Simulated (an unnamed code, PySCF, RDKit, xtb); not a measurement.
# Which structure has the formula C2H6BeO?

Task: start from the formula C2H6BeO, draw up candidate structures, narrow them down in stages, and characterise the one that lies lowest at 298.15 K.

Plan: many cheap relaxations first (GFN2-xTB), then density-functional screening, relaxation at B3LYP/6-31G*, vibrations and a final energy. The numbers are computed, not measured.

7 further runs of the same task are left out: 7 set aside as unsound or not needed.

**1. Drawing up candidates**

A program enumerates the bonding patterns with one Lewis structure each (two rings at most, one unusual centre or charged pair), with their diastereomers. O–O, O–halogen and N–halogen bonds and N–N–N chains are not drawn. That gives 19 candidates.

c117 C=[O+][BeH-][CH3]; c270 C[C@@H]1[BeH-][OH+]1; c294 [OH2+][Be-]1[CH2][CH2]1; c299 [BeH][CH2]CO; c314 C=[CH][BeH-][OH2+]; c320 [BeH-]1[CH2]C[OH+]1; c363 [BeH2-]/[O+]=C/C; c394 C[CH2][Be][OH]; c431 [BeH2-]/[O+]=C\C; c485 C[O+]1[BeH-][CH2]1; c569 [BeH][C@H](C)O; c616 [CH3][Be][O]C; c640 [BeH][O]CC; c828 [CH2+][Be-]([CH3])[OH]; c831 [BeH2-][O+]1CC1; c886 [CH3][Be-]1[CH2][OH+]1; c890 [CH3][Be][CH2]O; c925 [BeH][CH2]OC; c928 [BeH2-][OH+]C=C.

Candidates are built by distance geometry, with a force field where one applies, in up to four conformers (letters a to d). 1 start with atoms placed at random is added, to find patterns that the rules miss.

**2. Cheap relaxation of all starts**

All 25 starts are relaxed the same way. One of them, c320a (enumerated, embedded by distance geometry and UFF), in full:

start.xyz reads:

```xyz
10
c320a
C     -1.063154    -1.010478    -0.291425
C     -0.113743    -0.476510    -1.357553
Be    -0.339693     0.889773     0.143691
O     -0.648027     0.707650    -1.867655
H     -1.293480     0.552009     1.503849
H     -0.670845    -1.950199     0.140984
H     -2.082791    -1.220438    -0.766721
H      0.857167    -0.277892    -0.929225
H     -0.021878    -1.233831    -2.155808
H     -0.019753     1.034935    -2.551557
```

Command:

```sh
$ xtb start.xyz --gfn 2 --opt
```

The log of the run, shortened:

```text
* xtb version 6.7.1
[...]
          :  # basis functions                  22          :
[...]
          :  # electrons                        22          :
[...]
          :  Hamiltonian                  GFN2-xTB          :
[...]
          :  net charge                          0          :
          :  unpaired electrons                  0          :
[...]
   *** convergence criteria satisfied after 29 iterations ***
[...]
   *** GEOMETRY OPTIMIZATION CONVERGED AFTER 24 ITERATIONS ***
[...]
   *** convergence criteria satisfied after 3 iterations ***
[...]
         ::                     SUMMARY                     ::
         :::::::::::::::::::::::::::::::::::::::::::::::::::::
         :: total energy             -12.083459368901 Eh    ::
         :: gradient norm              0.000627779620 Eh/a0 ::
         :: HOMO-LUMO gap              5.544184761991 eV    ::
         ::.................................................::
         :: SCC energy               -12.205981164390 Eh    ::
         :: -> isotropic ES           -0.020654094204 Eh    ::
         :: -> anisotropic ES          0.008882976514 Eh    ::
         :: -> anisotropic XC         -0.005942410867 Eh    ::
         :: -> dispersion             -0.004159283590 Eh    ::
         :: repulsion energy           0.122521795489 Eh    ::
         :: add. restraining           0.000000000000 Eh    ::
         :: total charge              -0.000000000000 e     ::
         :::::::::::::::::::::::::::::::::::::::::::::::::::::
[...]
        11        2.0000           -0.3442852              -9.3685 (HOMO)
        12                         -0.1405402              -3.8243 (LUMO)
[...]
          | TOTAL ENERGY              -12.083459368901 Eh   |
          | GRADIENT NORM               0.000627779620 Eh/α |
          | HOMO-LUMO GAP               5.544184761991 eV   |
           -------------------------------------------------
[...]
```

**3. Distinct minima at GFN2-xTB**

21 of the 25 relaxations converged; 6 ended on a minimum already found. 15 distinct structures remain:

```csv
label,start,SMILES after,spin,energy (kcal/mol),note
c640a,drawn,[BeH][O]CC,singlet,0.0,
c431a,drawn,[BeH2][O][CH][CH3] ‡,singlet,28.6,
c394a,drawn,C[CH2][Be][OH],singlet,30.7,
c616a,drawn,[CH3][Be][O]C,singlet,31.3,
c294a,drawn,[BeH][OH].[CH2][CH2] ‡,singlet,32.0,fell apart
c831a,drawn,[BeH2][O]1[CH2][CH2]1 ‡,singlet,37.4,
c928b,drawn,[BeH][O][CH][CH2].[H][H] ‡,singlet,40.8,fell apart
c270a,drawn,[CH2][CH]1[BeH2][OH]1 ‡,singlet,41.4,bonds changed
c320a,drawn,[BeH]1[CH2][CH2][OH]1 ‡,singlet,43.5,
c569a,drawn,[CH3][CH]1[BeH][OH]1 ‡,singlet,45.5,bonds changed
c925b,drawn,[CH3][O]1[BeH][CH2]1 ‡,singlet,47.8,bonds changed
c299b,drawn,[BeH][CH2]CO,singlet,64.0,
c925a,drawn,[BeH][CH2]OC,singlet,66.0,
c890a,drawn,[CH3][Be]1[CH2][OH]1 ‡,singlet,77.6,bonds changed
c656,random,[BeH2][OH2].[CH][CH] ‡,singlet,78.9,fell apart
```

‡ marks the bonded skeleton alone, with all bonds drawn single: no Lewis structure was assigned that passes a check against the bond lengths.

**4. Single points on the low minima**

A choice of the minima (the low ones first, few conformers of a pattern, up to a cap) and the lowest that fell apart get a single point at r2SCAN-D4/def2-SVP on the tight-binding geometry, and one at HF/STO-3G for comparison. The lowest singlets are also tried as triplets at the same geometry (label ending in t). The first, c640a:

input.yaml reads:

```yaml
basis:
  gaussian:
    orbitals: def2-SVP
crystal:
  periodic: [false, false, false]
  atoms:
    - symbol: C
      position_ang: [-1.059128, -0.458815, -1.330574]
    - symbol: C
      position_ang: [0.416157, -0.713345, -1.635696]
    - symbol: Be
      position_ang: [-1.303598, 0.612497, 1.178184]
    - symbol: O
      position_ang: [-1.230475, 0.076623, -0.082018]
    - symbol: H
      position_ang: [-1.382906, 1.103919, 2.337766]
    - symbol: H
      position_ang: [-1.474946, 0.232284, -2.080950]
    - symbol: H
      position_ang: [-1.616936, -1.406297, -1.397578]
    - symbol: H
      position_ang: [0.829389, -1.416899, -0.915593]
    - symbol: H
      position_ang: [0.525890, -1.122170, -2.636934]
    - symbol: H
      position_ang: [0.974723, 0.217959, -1.567167]
hamiltonian:
  xc: {name: r2SCAN}
  dispersion: d4
scf:
  lower_state_search: "off"
```

Command:

```sh
$ dft run input.yaml --threads 1 --pin off --max-ram 2610MiB --events-out events.jsonl --progress --plain --runs-dir runs
```

The log of the run, shortened:

```text
Warning: RAYON_NUM_THREADS=1 ignored (pool sized by the plan → 1); use --threads N
Functional definition: r2SCAN
  name "r2SCAN"
[...]
941 factors; their error is unknown
[...]
mean field -4614.86199530 eV, -169.5930502616 hartree, gradient 3.1e-6 eV, S^2 0.000000; 0 other end points of the search recorded, 0 dependent functions left out
reference -4614.86200961 eV, -169.5930507875 hartree; 15, 15 occupied and 66, 66 virtual orbitals, 941 factors
Total energy: -4614.89893750 eV, -169.5944078624 hartree
Checks for a lower state left out: stability, starts, cluster_reference, orbital_swaps, neighbouring_geometries, increment
```

It took 2.7 s on 1 thread of Arm Neoverse V1, shared host.

Relative energies in kcal/mol, each column from its lowest structure that stays in one piece:

```csv
label,SMILES,spin,GFN2-xTB,HF/STO-3G,r2SCAN-D4/def2-SVP
c394a,C[CH2][Be][OH],singlet,30.7,7.5,0.0
c616a,[CH3][Be][O]C,singlet,31.3,0.0,5.0
c640a,[BeH][O]CC,singlet,0.0,1.4,13.2
c294a,[BeH][OH].[CH2][CH2] ‡,singlet,32.0,60.8,36.2
c431a,[BeH2][O][CH][CH3] ‡,singlet,28.6,64.9,58.7
c831a,[BeH2][O]1[CH2][CH2]1 ‡,singlet,37.4,85.3,90.9
c394at,C[CH2][Be][OH],triplet,–,–,150.9
c616at,[CH3][Be][O]C,triplet,–,–,165.3
c640at,[BeH][O]CC,triplet,–,–,172.4
```

‡ marks the bonded skeleton alone, with all bonds drawn single: no Lewis structure was assigned that passes a check against the bond lengths.

**5. Third filter: density-functional geometries**

3 candidates are relaxed at B3LYP/6-31G* (chosen among the lowest in one piece). The first, c394a:

input.yaml reads:

```yaml
basis:
  gaussian: {orbitals: 6-31G_st_-spherical.json}
crystal:
  periodic: [false, false, false]
  atoms:
    - {symbol: C, position_ang: [-1.062118, -0.721465, 0.402802]}
    - {symbol: C, position_ang: [-0.129225, -0.948716, -0.797069]}
    - {symbol: Be, position_ang: [-0.185262, 0.339175, -1.964971]}
    - {symbol: O, position_ang: [-0.249994, 1.367669, -2.869322]}
    - {symbol: H, position_ang: [-0.802933, 0.192689, 0.932324]}
    - {symbol: H, position_ang: [-2.097891, -0.637917, 0.081436]}
    - {symbol: H, position_ang: [-0.996856, -1.549349, 1.111682]}
    - {symbol: H, position_ang: [0.870363, -1.112318, -0.386724]}
    - {symbol: H, position_ang: [-0.397023, -1.920438, -1.219717]}
    - {symbol: H, position_ang: [-0.304532, 2.077646, -3.485173]}
hamiltonian: {xc: {name: B3LYP}}
scf: {lower_state_search: off}
relax: {f_tol: 0.003}
```

The basis set 6-31G* is read from a file made from the Basis Set Exchange's data (not shown).

Command:

```sh
$ dft run input.yaml --threads 1 --pin off --max-ram 2610MiB --events-out events.jsonl --progress --plain --runs-dir runs
```

The log of the run:

```text
Warning: RAYON_NUM_THREADS=1 ignored (pool sized by the plan → 1); use --threads N
The last accepted step is kept in runs//last_step.txt (removed where the run ends without a failure and the disk answers)
Functional definition: B3LYP
  name "B3LYP"
  parameter a0 = 0.2
  parameter ax = 0.72
  parameter ac = 0.81
  exchange = (1 - a0 - ax)*slater_x + ax*b88_x + a0*exact_x
  correlation = (1 - ac)*vwn_rpa_c + ac*lyp_c
these checks for a lower state are left out or cut short: stability, starts, cluster_reference, orbital_swaps, neighbouring_geometries, increment
816 factors; integrals over basis functions are off by at most 4.0e-4 eV
mean field evaluation 1: about -4611.2191 eV, gradient 7.2e1 eV
mean field evaluation 2: about -4594.9139 eV, gradient 1.1e2 eV
mean field evaluation 4: about -4621.8508 eV, gradient 5.0e0 eV
mean field evaluation 8: about -4621.9074 eV, gradient 6.1e-2 eV
mean field evaluation 16: about -4621.9074 eV, gradient 6.7e-7 eV
mean field -4621.90737553 eV, -169.8519632095 hartree, gradient 6.7e-7 eV, S^2 0.000000; 0 other end points of the search recorded, 0 dependent functions left out
the calculation of the forces begins
reference -4621.90758986 eV, -169.8519710857 hartree; 15, 15 occupied and 53, 53 virtual orbitals, 816 factors
relax step   1: F+E_penalty+E_count = -4621.90737553 eV  Δ(F+E_penalty+E_count) = +0.000e0 eV  max|allowed force component| = 1.101e0 eV/Å  Δτ_max = 0.0000 Å  (14 SCF iters, accepted)
these checks for a lower state are left out or cut short: stability, starts, cluster_reference, orbital_swaps, neighbouring_geometries, increment
816 factors; integrals over basis functions are off by at most 4.2e-4 eV
mean field -4621.96044612 eV, -169.8539135178 hartree, gradient 1.2e-6 eV, S^2 0.000000; 0 other end points of the search recorded, 0 dependent functions left out
the calculation of the forces begins
reference -4621.96066070 eV, -169.8539214031 hartree; 15, 15 occupied and 53, 53 virtual orbitals, 816 factors
relax step   2: F+E_penalty+E_count = -4621.96044612 eV  Δ(F+E_penalty+E_count) = -5.307e-2 eV  max|allowed force component| = 3.430e-1 eV/Å  Δτ_max = 0.0693 Å  (19 SCF iters, accepted)
these checks for a lower state are left out or cut short: stability, starts, cluster_reference, orbital_swaps, neighbouring_geometries, increment
816 factors; integrals over basis functions are off by at most 4.2e-4 eV
mean field -4621.96382385 eV, -169.8540376468 hartree, gradient 8.9e-7 eV, S^2 0.000000; 0 other end points of the search recorded, 0 dependent functions left out
the calculation of the forces begins
reference -4621.96403832 eV, -169.8540455285 hartree; 15, 15 occupied and 53, 53 virtual orbitals, 816 factors
relax step   3: F+E_penalty+E_count = -4621.96382385 eV  Δ(F+E_penalty+E_count) = -3.378e-3 eV  max|allowed force component| = 4.802e-2 eV/Å  Δτ_max = 0.0153 Å  (18 SCF iters, accepted)
[... from here on, the SCF cycles and remarks between the steps are left out ...]
relax step   4: F+E_penalty+E_count = -4621.96413017 eV  Δ(F+E_penalty+E_count) = -3.063e-4 eV  max|allowed force component| = 3.023e-2 eV/Å  Δτ_max = 0.0118 Å  (18 SCF iters, accepted)
relax step   5: F+E_penalty+E_count = -4621.96431518 eV  Δ(F+E_penalty+E_count) = -1.850e-4 eV  max|allowed force component| = 3.109e-2 eV/Å  Δτ_max = 0.0165 Å  (18 SCF iters, accepted)
relax step   6: F+E_penalty+E_count = -4621.96390555 eV  Δ(F+E_penalty+E_count) = +4.096e-4 eV  max|allowed force component| = 7.640e-2 eV/Å  Δτ_max = 0.0063 Å  (14 SCF iters, rejected (line search))
relax step   7: F+E_penalty+E_count = -4621.96436383 eV  Δ(F+E_penalty+E_count) = -4.865e-5 eV  max|allowed force component| = 7.362e-3 eV/Å  Δτ_max = 0.0032 Å  (13 SCF iters, accepted)
relax step   8: F+E_penalty+E_count = -4621.96440434 eV  Δ(F+E_penalty+E_count) = -4.051e-5 eV  max|allowed force component| = 8.128e-3 eV/Å  Δτ_max = 0.0033 Å  (13 SCF iters, accepted)
relax step   9: F+E_penalty+E_count = -4621.96444343 eV  Δ(F+E_penalty+E_count) = -3.909e-5 eV  max|allowed force component| = 1.293e-2 eV/Å  Δτ_max = 0.0032 Å  (13 SCF iters, accepted)
relax step  10: F+E_penalty+E_count = -4621.96448681 eV  Δ(F+E_penalty+E_count) = -4.338e-5 eV  max|allowed force component| = 2.259e-2 eV/Å  Δτ_max = 0.0044 Å  (13 SCF iters, accepted)
relax step  11: F+E_penalty+E_count = -4621.96482999 eV  Δ(F+E_penalty+E_count) = -3.432e-4 eV  max|allowed force component| = 2.646e-1 eV/Å  Δτ_max = 0.0635 Å  (18 SCF iters, accepted)
relax step  12: F+E_penalty+E_count = -4621.97248653 eV  Δ(F+E_penalty+E_count) = -7.657e-3 eV  max|allowed force component| = 5.060e-1 eV/Å  Δτ_max = 0.1105 Å  (18 SCF iters, accepted)
relax step  13: F+E_penalty+E_count = -4621.97850688 eV  Δ(F+E_penalty+E_count) = -6.020e-3 eV  max|allowed force component| = 5.024e-1 eV/Å  Δτ_max = 0.0561 Å  (18 SCF iters, accepted)
relax step  14: F+E_penalty+E_count = -4621.99444544 eV  Δ(F+E_penalty+E_count) = -1.594e-2 eV  max|allowed force component| = 1.595e-1 eV/Å  Δτ_max = 0.2000 Å  (18 SCF iters, accepted)
relax step  15: F+E_penalty+E_count = -4621.99632380 eV  Δ(F+E_penalty+E_count) = -1.878e-3 eV  max|allowed force component| = 6.904e-2 eV/Å  Δτ_max = 0.0748 Å  (17 SCF iters, accepted)
relax step  16: F+E_penalty+E_count = -4621.99633367 eV  Δ(F+E_penalty+E_count) = -9.879e-6 eV  max|allowed force component| = 8.765e-2 eV/Å  Δτ_max = 0.0025 Å  (13 SCF iters, accepted)
relax step  17: F+E_penalty+E_count = -4621.99428122 eV  Δ(F+E_penalty+E_count) = +2.052e-3 eV  max|allowed force component| = 1.390e-1 eV/Å  Δτ_max = 0.0582 Å  (17 SCF iters, rejected (line search))
relax step  18: F+E_penalty+E_count = -4621.99694396 eV  Δ(F+E_penalty+E_count) = -6.103e-4 eV  max|allowed force component| = 4.794e-2 eV/Å  Δτ_max = 0.0291 Å  (17 SCF iters, accepted)
relax step  19: F+E_penalty+E_count = -4621.99707841 eV  Δ(F+E_penalty+E_count) = -1.344e-4 eV  max|allowed force component| = 4.356e-3 eV/Å  Δτ_max = 0.0224 Å  (17 SCF iters, accepted)
relax step  20: F+E_penalty+E_count = -4621.99712064 eV  Δ(F+E_penalty+E_count) = -4.222e-5 eV  max|allowed force component| = 5.661e-2 eV/Å  Δτ_max = 0.0310 Å  (17 SCF iters, accepted)
relax step  21: F+E_penalty+E_count = -4621.99724243 eV  Δ(F+E_penalty+E_count) = -1.218e-4 eV  max|allowed force component| = 2.788e-2 eV/Å  Δτ_max = 0.0168 Å  (18 SCF iters, accepted)
relax step  22: F+E_penalty+E_count = -4621.99733435 eV  Δ(F+E_penalty+E_count) = -9.192e-5 eV  max|allowed force component| = 3.353e-2 eV/Å  Δτ_max = 0.0223 Å  (17 SCF iters, accepted)
relax step  23: F+E_penalty+E_count = -4621.99722989 eV  Δ(F+E_penalty+E_count) = +1.045e-4 eV  max|allowed force component| = 1.203e-1 eV/Å  Δτ_max = 0.0421 Å  (17 SCF iters, rejected (line search))
relax step  24: F+E_penalty+E_count = -4621.99726804 eV  Δ(F+E_penalty+E_count) = +6.631e-5 eV  max|allowed force component| = 4.041e-2 eV/Å  Δτ_max = 0.0210 Å  (17 SCF iters, rejected (line search))
relax step  25: F+E_penalty+E_count = -4621.99740369 eV  Δ(F+E_penalty+E_count) = -6.934e-5 eV  max|allowed force component| = 6.775e-3 eV/Å  Δτ_max = 0.0103 Å  (18 SCF iters, accepted)
relax step  26: F+E_penalty+E_count = -4621.99735614 eV  Δ(F+E_penalty+E_count) = +4.755e-5 eV  max|allowed force component| = 1.055e-1 eV/Å  Δτ_max = 0.0436 Å  (17 SCF iters, rejected (line search))
relax step  27: F+E_penalty+E_count = -4621.99745710 eV  Δ(F+E_penalty+E_count) = -5.341e-5 eV  max|allowed force component| = 2.037e-2 eV/Å  Δτ_max = 0.0218 Å  (17 SCF iters, accepted)
relax step  28: F+E_penalty+E_count = -4621.99746311 eV  Δ(F+E_penalty+E_count) = -6.008e-6 eV  max|allowed force component| = 8.499e-2 eV/Å  Δτ_max = 0.0305 Å  (18 SCF iters, accepted)
relax step  29: F+E_penalty+E_count = -4621.99764825 eV  Δ(F+E_penalty+E_count) = -1.851e-4 eV  max|allowed force component| = 1.827e-2 eV/Å  Δτ_max = 0.0098 Å  (18 SCF iters, accepted)
relax step  30: F+E_penalty+E_count = -4621.99774319 eV  Δ(F+E_penalty+E_count) = -9.494e-5 eV  max|allowed force component| = 1.100e-2 eV/Å  Δτ_max = 0.0208 Å  (17 SCF iters, accepted)
relax step  31: F+E_penalty+E_count = -4621.99780977 eV  Δ(F+E_penalty+E_count) = -6.658e-5 eV  max|allowed force component| = 8.302e-3 eV/Å  Δτ_max = 0.0190 Å  (18 SCF iters, accepted)
relax step  32: F+E_penalty+E_count = -4621.99496398 eV  Δ(F+E_penalty+E_count) = +2.846e-3 eV  max|allowed force component| = 3.669e-1 eV/Å  Δτ_max = 0.0884 Å  (18 SCF iters, rejected (line search))
relax step  33: F+E_penalty+E_count = -4621.99682243 eV  Δ(F+E_penalty+E_count) = +9.873e-4 eV  max|allowed force component| = 1.416e-1 eV/Å  Δτ_max = 0.0121 Å  (18 SCF iters, rejected (line search))
relax step  34: F+E_penalty+E_count = -4621.99783188 eV  Δ(F+E_penalty+E_count) = -2.212e-5 eV  max|allowed force component| = 2.917e-3 eV/Å  Δτ_max = 0.0059 Å  (13 SCF iters, accepted)
relax step  35: F+E_penalty+E_count = -4621.99784542 eV  Δ(F+E_penalty+E_count) = -1.354e-5 eV  max|allowed force component| = 6.707e-2 eV/Å  Δτ_max = 0.0406 Å  (18 SCF iters, accepted)
relax step  36: F+E_penalty+E_count = -4621.99795261 eV  Δ(F+E_penalty+E_count) = -1.072e-4 eV  max|allowed force component| = 1.637e-2 eV/Å  Δτ_max = 0.0063 Å  (14 SCF iters, accepted)
relax step  37: F+E_penalty+E_count = -4621.99797321 eV  Δ(F+E_penalty+E_count) = -2.060e-5 eV  max|allowed force component| = 9.046e-3 eV/Å  Δτ_max = 0.0055 Å  (13 SCF iters, accepted)
relax step  38: F+E_penalty+E_count = -4621.99800252 eV  Δ(F+E_penalty+E_count) = -2.931e-5 eV  max|allowed force component| = 3.067e-2 eV/Å  Δτ_max = 0.0240 Å  (17 SCF iters, accepted)
relax step  39: F+E_penalty+E_count = -4621.99679540 eV  Δ(F+E_penalty+E_count) = +1.207e-3 eV  max|allowed force component| = 1.621e-1 eV/Å  Δτ_max = 0.0526 Å  (17 SCF iters, rejected (line search))
relax step  40: F+E_penalty+E_count = -4621.99722699 eV  Δ(F+E_penalty+E_count) = +7.755e-4 eV  max|allowed force component| = 1.028e-1 eV/Å  Δτ_max = 0.0094 Å  (18 SCF iters, rejected (line search))
relax step  41: F+E_penalty+E_count = -4621.99802709 eV  Δ(F+E_penalty+E_count) = -2.457e-5 eV  max|allowed force component| = 8.775e-3 eV/Å  Δτ_max = 0.0047 Å  (13 SCF iters, accepted)
relax step  42: F+E_penalty+E_count = -4621.99798253 eV  Δ(F+E_penalty+E_count) = +4.456e-5 eV  max|allowed force component| = 6.350e-2 eV/Å  Δτ_max = 0.0326 Å  (18 SCF iters, rejected (line search))
relax step  43: F+E_penalty+E_count = -4621.99539088 eV  Δ(F+E_penalty+E_count) = +2.636e-3 eV  max|allowed force component| = 3.116e-1 eV/Å  Δτ_max = 0.0129 Å  (18 SCF iters, rejected (line search))
relax step  44: F+E_penalty+E_count = -4621.99803807 eV  Δ(F+E_penalty+E_count) = -1.097e-5 eV  max|allowed force component| = 1.587e-3 eV/Å  Δτ_max = 0.0065 Å  (13 SCF iters, accepted)
relax step  45: F+E_penalty+E_count = -4621.99805048 eV  Δ(F+E_penalty+E_count) = -1.241e-5 eV  max|allowed force component| = 2.264e-2 eV/Å  Δτ_max = 0.0232 Å  (17 SCF iters, accepted)
relax step  46: F+E_penalty+E_count = -4621.99806070 eV  Δ(F+E_penalty+E_count) = -1.022e-5 eV  max|allowed force component| = 8.360e-3 eV/Å  Δτ_max = 0.0005 Å  (12 SCF iters, accepted)
relax step  47: F+E_penalty+E_count = -4621.99806556 eV  Δ(F+E_penalty+E_count) = -4.863e-6 eV  max|allowed force component| = 4.267e-4 eV/Å  Δτ_max = 0.0038 Å  (13 SCF iters, accepted)
these checks for a lower state are left out or cut short: stability, starts, cluster_reference, orbital_swaps, neighbouring_geometries, increment
816 factors; integrals over basis functions are off by at most 4.2e-4 eV
mean field -4621.99807033 eV, -169.8552961819 hartree, gradient 1.2e-6 eV, S^2 0.000000; 0 other end points of the search recorded, 0 dependent functions left out
the calculation of the forces begins
reference -4621.99828200 eV, -169.8553039605 hartree; 15, 15 occupied and 53, 53 virtual orbitals, 816 factors
relax step  48: F+E_penalty+E_count = -4621.99807033 eV  Δ(F+E_penalty+E_count) = -4.769e-6 eV  max|allowed force component| = 2.656e-3 eV/Å  Δτ_max = 0.0104 Å  (18 SCF iters, accepted)
Total energy: -4621.99828200 eV, -169.8553039605 hartree
Atom 0 at    -1.068132    -0.709879     0.414537 Å, force    -0.000904    -0.000398    -0.000589 eV/Å
Atom 1 at    -0.141531    -0.911410    -0.805441 Å, force     0.000842     0.001309     0.000437 eV/Å
Atom 2 at    -0.082811     0.367629    -1.917044 Å, force    -0.000263    -0.000683     0.000235 eV/Å
Atom 3 at     0.025911     1.442542    -2.834198 Å, force    -0.001682     0.002265    -0.002656 eV/Å
Atom 4 at    -0.775524     0.166527     1.005988 Å, force     0.000148    -0.000379    -0.000328 eV/Å
Atom 5 at    -2.111383    -0.556564     0.110995 Å, force    -0.000147    -0.000054     0.000663 eV/Å
Atom 6 at    -1.055242    -1.574178     1.092508 Å, force    -0.000115     0.000130     0.000067 eV/Å
Atom 7 at     0.880938    -1.116285    -0.450504 Å, force     0.000465    -0.000109    -0.000479 eV/Å
Atom 8 at    -0.439088    -1.828731    -1.337464 Å, force    -0.000437    -0.000347     0.000304 eV/Å
Atom 9 at    -0.588610     1.807324    -3.474109 Å, force     0.002094    -0.001734     0.002345 eV/Å
Dipole moment:    -0.216641     0.041137    -0.177642 e Å
Checks for a lower state left out: stability, starts, cluster_reference, orbital_swaps, neighbouring_geometries, increment
```

It took 94 s on 1 thread of Arm Neoverse V1, shared host.

Energy change by step (eV): 0.0000, -0.0531, -0.0564, -0.0568, -0.0569, -0.0565, -0.0570, -0.0570, -0.0571, -0.0571, -0.0575, -0.0651, -0.0711, -0.0871, -0.0889, -0.0890, -0.0869, -0.0896, -0.0897, -0.0897, -0.0899, -0.0900, -0.0899, -0.0899, -0.0900, -0.0900, -0.0901, -0.0901, -0.0903, -0.0904.

After the run. Bond lengths: C1–C2 1.545 Å, C2–Be3 1.696 Å, Be3–O4 1.417 Å, C1–H5 1.097 Å, C1–H6 1.097 Å, C1–H7 1.099 Å, C2–H8 1.102 Å, C2–H9 1.101 Å, O4–H10 0.959 Å. Some angles: C1–C2–Be3 116.1°, C2–Be3–O4 177.5°, C1–C2–H8 109.1°, C1–C2–H9 109.1°, Be3–C2–H8 108.6°, Be3–C2–H9 108.7°, C2–C1–H5 111.7°, C2–C1–H6 111.7°, C2–C1–H7 112.2°, Be3–O4–H10 132.1°.

[end of part 1 of 3]
